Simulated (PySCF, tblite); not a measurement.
# C5H15N2O2+, an ion with solvent molecules: infrared bands, interaction energy, NMR shifts and core binding energies, part 4 of 4

tblite 0.8.0 and PySCF 2.14.0. Atoms count from 0, parts from 1.

### Step 7. NMR shieldings: B97-2/6-31G* in dimethylsulfoxide

What the job is given:

```
{"job": {"kind": "nmr", "xc": "B97-2", "basis": "6-31G*", "pop": false, "solvent": "dimethylsulfoxide"}, "charge": 1, "multiplicity": 1, "parts": [{"atoms": "0-7", "charge": 1, "multiplicity": 1}, {"atoms": "8-17", "charge": 0, "multiplicity": 1}, {"atoms": "18-23", "charge": 0, "multiplicity": 1}]}
N     -1.467357     0.336372     1.424776
C     -0.203536     0.416240     1.144124
N      0.571617    -0.633779     1.073794
H     -1.856484    -0.592004     1.595316
H     -2.063567     1.173004     1.472646
H      0.224075     1.396687     0.961362
H      0.145413    -1.549498     1.250134
H      1.552172    -0.564322     0.856716
C     -0.916007    -4.814843     1.780078
C     -1.802813    -3.618660     1.889088
C     -3.219205    -3.893037     2.272391
O     -1.395693    -2.486517     1.679446
H     -0.641445    -5.131227     2.786545
H     -1.439903    -5.643285     1.311253
H     -0.005248    -4.588403     1.230877
H     -3.727770    -2.985915     2.589841
H     -3.268219    -4.644407     3.055845
H     -3.739427    -4.295170     1.402709
C     -3.339320     3.202156     2.778401
O     -2.907990     2.677615     1.530350
H     -2.684075     2.784462     3.540242
H     -3.256515     4.289888     2.794070
H     -4.370975     2.912846     2.990774
H     -3.460679     3.047683     0.833395
```

With the program's defaults for keys left out, this is: GIAO B97-2/6-31G* NMR shielding, non-relativistic, IEF-PCM dimethylsulfoxide.

The log of the run:

```text
coarse grid: 19032 points
cycle   1  E = -459.1403001966  dE =  1.045e+00  |g| = 9.166e-01  |ddm| = 4.190e+00
cycle   2  E = -458.8528645700  dE =  2.874e-01  |g| = 1.518e+00  |ddm| = 1.966e+00
cycle   3  E = -459.2939443379  dE = -4.411e-01  |g| = 2.365e-01  |ddm| = 1.441e+00
cycle   4  E = -459.3054110989  dE = -1.147e-02  |g| = 5.487e-02  |ddm| = 2.108e-01
cycle   5  E = -459.3059055849  dE = -4.945e-04  |g| = 1.927e-02  |ddm| = 4.802e-02
cycle   6  E = -459.3059848165  dE = -7.923e-05  |g| = 2.739e-03  |ddm| = 1.595e-02
cycle   7  E = -459.3059861626  dE = -1.346e-06  |g| = 8.863e-04  |ddm| = 2.185e-03
final grid: 181024 points
cycle   8  E = -459.2211905160  dE = -5.197e-05  |g| = 8.731e-03  |ddm| = 2.284e-02
cycle   9  E = -459.2211645542  dE =  2.596e-05  |g| = 1.462e-02  |ddm| = 1.719e-02
cycle  10  E = -459.2212056811  dE = -4.113e-05  |g| = 1.694e-03  |ddm| = 1.124e-02
cycle  11  E = -459.2212062420  dE = -5.609e-07  |g| = 2.388e-04  |ddm| = 1.277e-03
cycle  12  E = -459.2212062502  dE = -8.193e-09  |g| = 1.341e-04  |ddm| = 2.680e-04
cycle  13  E = -459.2212062539  dE = -3.704e-09  |g| = 1.983e-05  |ddm| = 1.146e-04
cycle  14  E = -459.2212062539  dE = -6.457e-11  |g| = 1.110e-05  |ddm| = 2.239e-05
converged SCF energy = -459.2212062539

GIAO shielding tensors (ppm)
atom      isotropic    diamagn.    paramagn.     s11        s22        s33       span
  0 N      152.779     332.732    -179.952     67.721    173.027    217.589    149.867
  1 C       50.374     256.340    -205.966    -23.303     23.872    150.551    173.854
  2 N      160.756     330.180    -169.424     76.805    191.233    214.230    137.425
  3 H       24.420      32.444      -8.024     16.306     24.561     32.394     16.088
  4 H       23.133      28.579      -5.446     13.905     16.727     38.767     24.862
  5 H       24.786      31.129      -6.343     22.111     25.702     26.544      4.433
  6 H       23.662      31.706      -8.043     14.757     23.173     33.057     18.299
  7 H       26.586      31.595      -5.009     22.083     24.358     33.317     11.233
  8 C      165.369     255.903     -90.533    146.759    150.189    199.160     52.402
  9 C      -13.528     238.244    -251.772    -92.366    -67.243    119.025    211.391
 10 C      165.337     254.249     -88.912    146.596    150.320    199.095     52.499
 11 O     -185.672     413.125    -598.798   -571.869   -269.057    283.909    855.779
 12 H       29.934      28.467       1.466     27.510     28.801     33.490      5.980
 13 H       29.746      29.256       0.490     26.429     30.211     32.598      6.169
 14 H       30.519      32.537      -2.018     26.699     30.093     34.764      8.065
 15 H       30.517      29.740       0.778     26.685     30.044     34.823      8.138
 16 H       29.727      26.782       2.945     26.459     30.162     32.561      6.102
 17 H       29.911      29.131       0.780     27.363     28.943     33.427      6.064
 18 C      144.986     235.954     -90.968    116.693    126.361    191.906     75.213
 19 O      327.335     400.132     -72.797    291.598    303.029    387.379     95.781
 20 H       28.746      27.032       1.715     25.034     27.675     33.531      8.497
 21 H       28.620      25.205       3.415     24.612     26.758     34.491      9.878
 22 H       28.650      25.076       3.574     24.778     26.830     34.342      9.564
 23 H       31.171      30.884       0.287     21.358     27.883     44.272     22.914

== part 1 alone, relaxed ==
coarse grid: 6312 points
cycle   1  E = -150.4545170005  dE =  5.558e-01  |g| = 2.422e-01  |ddm| = 2.476e+00
cycle   2  E = -150.4518255462  dE =  2.691e-03  |g| = 2.787e-01  |ddm| = 3.549e-01
cycle   3  E = -150.4678484796  dE = -1.602e-02  |g| = 2.772e-02  |ddm| = 1.843e-01
cycle   4  E = -150.4680138740  dE = -1.654e-04  |g| = 3.982e-03  |ddm| = 2.108e-02
cycle   5  E = -150.4680172686  dE = -3.395e-06  |g| = 1.312e-03  |ddm| = 3.801e-03
final grid: 60056 points
cycle   6  E = -150.4355153427  dE = -1.956e-05  |g| = 2.475e-03  |ddm| = 1.218e-02
cycle   7  E = -150.4355146045  dE =  7.382e-07  |g| = 3.267e-03  |ddm| = 3.626e-03
cycle   8  E = -150.4355167852  dE = -2.181e-06  |g| = 1.370e-04  |ddm| = 1.955e-03
cycle   9  E = -150.4355167885  dE = -3.249e-09  |g| = 9.455e-05  |ddm| = 1.807e-04
cycle  10  E = -150.4355167906  dE = -2.156e-09  |g| = 1.224e-05  |ddm| = 7.523e-05
cycle  11  E = -150.4355167907  dE = -2.635e-11  |g| = 5.385e-06  |ddm| = 1.110e-05
converged SCF energy = -150.4355167907

GIAO shielding tensors (ppm)
atom      isotropic    diamagn.    paramagn.     s11        s22        s33       span
  0 N      161.040     324.897    -163.857     77.894    191.454    213.771    135.877
  1 C       50.946     251.607    -200.662    -21.678     23.524    150.991    172.669
  2 N      161.063     324.894    -163.831     77.966    191.415    213.808    135.842
  3 H       26.478      28.558      -2.081     21.847     24.613     32.972     11.125
  4 H       26.223      27.134      -0.911     21.963     23.738     32.968     11.006
  5 H       24.647      26.915      -2.268     22.406     25.626     25.910      3.504
  6 H       26.484      28.565      -2.080     21.851     24.621     32.981     11.130
  7 H       26.224      27.135      -0.911     21.965     23.736     32.971     11.006

== part 2 alone, relaxed ==
coarse grid: 8064 points
cycle   1  E = -193.0030216372  dE =  3.887e-01  |g| = 7.743e-01  |ddm| = 2.785e+00
cycle   2  E = -192.7406385504  dE =  2.624e-01  |g| = 1.390e+00  |ddm| = 1.806e+00
cycle   3  E = -193.1186283795  dE = -3.780e-01  |g| = 1.535e-01  |ddm| = 1.297e+00
cycle   4  E = -193.1243350617  dE = -5.707e-03  |g| = 3.163e-02  |ddm| = 1.505e-01
cycle   5  E = -193.1245683984  dE = -2.333e-04  |g| = 5.915e-03  |ddm| = 2.632e-02
cycle   6  E = -193.1245762066  dE = -7.808e-06  |g| = 1.795e-03  |ddm| = 6.059e-03
final grid: 77064 points
cycle   7  E = -193.0897745983  dE = -1.506e-05  |g| = 7.330e-03  |ddm| = 1.544e-02
cycle   8  E = -193.0897497204  dE =  2.488e-05  |g| = 1.352e-02  |ddm| = 1.566e-02
cycle   9  E = -193.0897853794  dE = -3.566e-05  |g| = 8.725e-04  |ddm| = 1.008e-02
cycle  10  E = -193.0897855528  dE = -1.733e-07  |g| = 4.846e-05  |ddm| = 6.315e-04
cycle  11  E = -193.0897855534  dE = -6.391e-10  |g| = 1.158e-05  |ddm| = 6.871e-05
converged SCF energy = -193.0897855534

GIAO shielding tensors (ppm)
atom      isotropic    diamagn.    paramagn.     s11        s22        s33       span
  0 C      162.784     254.064     -91.280    144.150    145.791    198.410     54.259
  1 C       -4.028     242.858    -246.886    -68.589    -58.985    115.489    184.078
  2 C      168.482     254.057     -85.575    153.820    154.876    196.752     42.932
  3 O     -217.813     398.032    -615.845   -711.145   -303.896    361.602   1072.747
  4 H       29.989      30.209      -0.221     27.298     30.055     32.613      5.315
  5 H       29.973      30.240      -0.268     27.275     30.100     32.543      5.267
  6 H       30.913      30.350       0.562     27.977     29.317     35.444      7.467
  7 H       30.588      29.804       0.784     27.779     29.071     34.914      7.135
  8 H       30.157      31.044      -0.887     26.892     31.099     32.478      5.586
  9 H       30.540      29.757       0.783     27.887     28.959     34.774      6.887

== part 3 alone, relaxed ==
coarse grid: 4656 points
cycle   1  E = -115.6313141389  dE =  6.271e-02  |g| = 5.785e-01  |ddm| = 1.932e+00
cycle   2  E = -115.5862625519  dE =  4.505e-02  |g| = 7.628e-01  |ddm| = 9.390e-01
cycle   3  E = -115.6939850944  dE = -1.077e-01  |g| = 3.938e-02  |ddm| = 5.619e-01
cycle   4  E = -115.6942692730  dE = -2.842e-04  |g| = 1.602e-02  |ddm| = 3.690e-02
cycle   5  E = -115.6943316196  dE = -6.235e-05  |g| = 2.560e-03  |ddm| = 1.371e-02
cycle   6  E = -115.6943330704  dE = -1.451e-06  |g| = 9.563e-05  |ddm| = 1.679e-03
final grid: 43904 points
cycle   7  E = -115.6776577485  dE = -9.576e-06  |g| = 3.813e-03  |ddm| = 8.771e-03
cycle   8  E = -115.6776557174  dE =  2.031e-06  |g| = 5.106e-03  |ddm| = 5.757e-03
cycle   9  E = -115.6776608443  dE = -5.127e-06  |g| = 2.832e-04  |ddm| = 3.157e-03
cycle  10  E = -115.6776608618  dE = -1.749e-08  |g| = 6.734e-05  |ddm| = 2.596e-04
cycle  11  E = -115.6776608627  dE = -9.370e-10  |g| = 7.750e-06  |ddm| = 6.101e-05
converged SCF energy = -115.6776608627

GIAO shielding tensors (ppm)
atom      isotropic    diamagn.    paramagn.     s11        s22        s33       span
  0 C      144.836     244.916    -100.080    117.552    126.964    189.993     72.441
  1 O      335.948     388.817     -52.869    293.914    314.794    399.138    105.224
  2 H       28.915      28.881       0.035     25.747     27.131     33.867      8.119
  3 H       28.712      28.908      -0.196     24.897     27.173     34.066      9.169
  4 H       28.710      28.906      -0.195     24.896     27.169     34.066      9.171
  5 H       32.181      28.373       3.809     23.128     28.889     44.527     21.399
```

Wall time 54 s (1 thread of Arm Neoverse N1, shared host); peak memory 0.98 GiB.

In short: σ C9 -13.5, C1 50.4, C18 145.0, C10 165.3, H4 23.13, H6 23.66 ppm.

### Step 8. Run by run: NMR shifts

Isotropic shieldings (ppm) of some atoms, chosen among heavy atoms and hydrogens apart, with basis size and wall time:

```csv
run,C9,C1,H4,H6,N0,N2,O11,functions,time
PBE0/pcSseg-1,-44.5,25.1,20.64,21.71,126.5,141.2,-241.0,228,93 s
B97-2/6-31G* in dimethylsulfoxide,-13.5,50.4,23.13,23.66,152.8,160.8,-185.7,156,54 s
```

### Step 9. Outcome

The summary covers parts 1 to 4.

| quantity | value |
| --- | --- |
| strongest single infrared mode (GFN2-xTB) | 3094 cm⁻¹ |
| interaction energy, counterpoise (PBE0-D3(BJ)/def2-SVP) | -44.00 kcal/mol |
| superposition error | 5.43 kcal/mol |
| ¹³C shifts against TMS (PBE0/pcSseg-1) | 231.5, 161.8, 54.8, 34.7, 34.7 ppm |
| ¹H shifts against TMS (PBE0/pcSseg-1) | 11.07, 10.01, 9.15, 7.46, 5.97, 4.23, 4.04, 3.77, 2.98, 2.97, 2.76, 2.74, 2.22, 2.16 ppm and more |
| ¹⁵N shifts against NH3 (PBE0/pcSseg-1) | 141.2, 126.5 ppm |
| ¹⁷O shifts against H2O (PBE0/pcSseg-1) | 577.1, 5.5 ppm |
| N1s binding energies, SCAN/pcX-2 (standing for 1 of 2 atoms) | N0 410.00 eV |
| O1s binding energies, SCAN/pcX-2 (standing for 1 of 2 atoms) | O19 542.66 eV |
| range of the shielding of O11 | -241.0 to -185.7 ppm |

What this shows: A part relaxed alone ended on a saddle, so binding energies and changes on binding are left out. At its xTB geometry the search ends with the contact H4···O19 (hydrogen bond, 1.73 Å); 3 starts can't prove it the lowest minimum. Further contacts there: H6···O11 (hydrogen bond, 1.85 Å), H3···O11 (hydrogen bond, 1.95 Å). No mode is imaginary at GFN2-xTB; the softest lies at 18 cm⁻¹. The attractive terms split as electrostatic 62 %, orbital 35 %, dispersion 3 %, against 22.99 kcal/mol of Pauli repulsion. Pairs sum to -46.82 kcal/mol; the many-body rest, +2.83, is anticooperative. The geometry is that of tight binding, not a minimum at this level, so the binding values are rough. At PBE0/pcSseg-1: Shielding is most anisotropic at O11 (span 920 ppm, paramagnetic term -658 ppm). In ppm, O11 moves most: its shielding spreads over 55.3 ppm, from -241.0 (PBE0/pcSseg-1) to -185.7 (B97-2/6-31G* in dimethylsulfoxide).
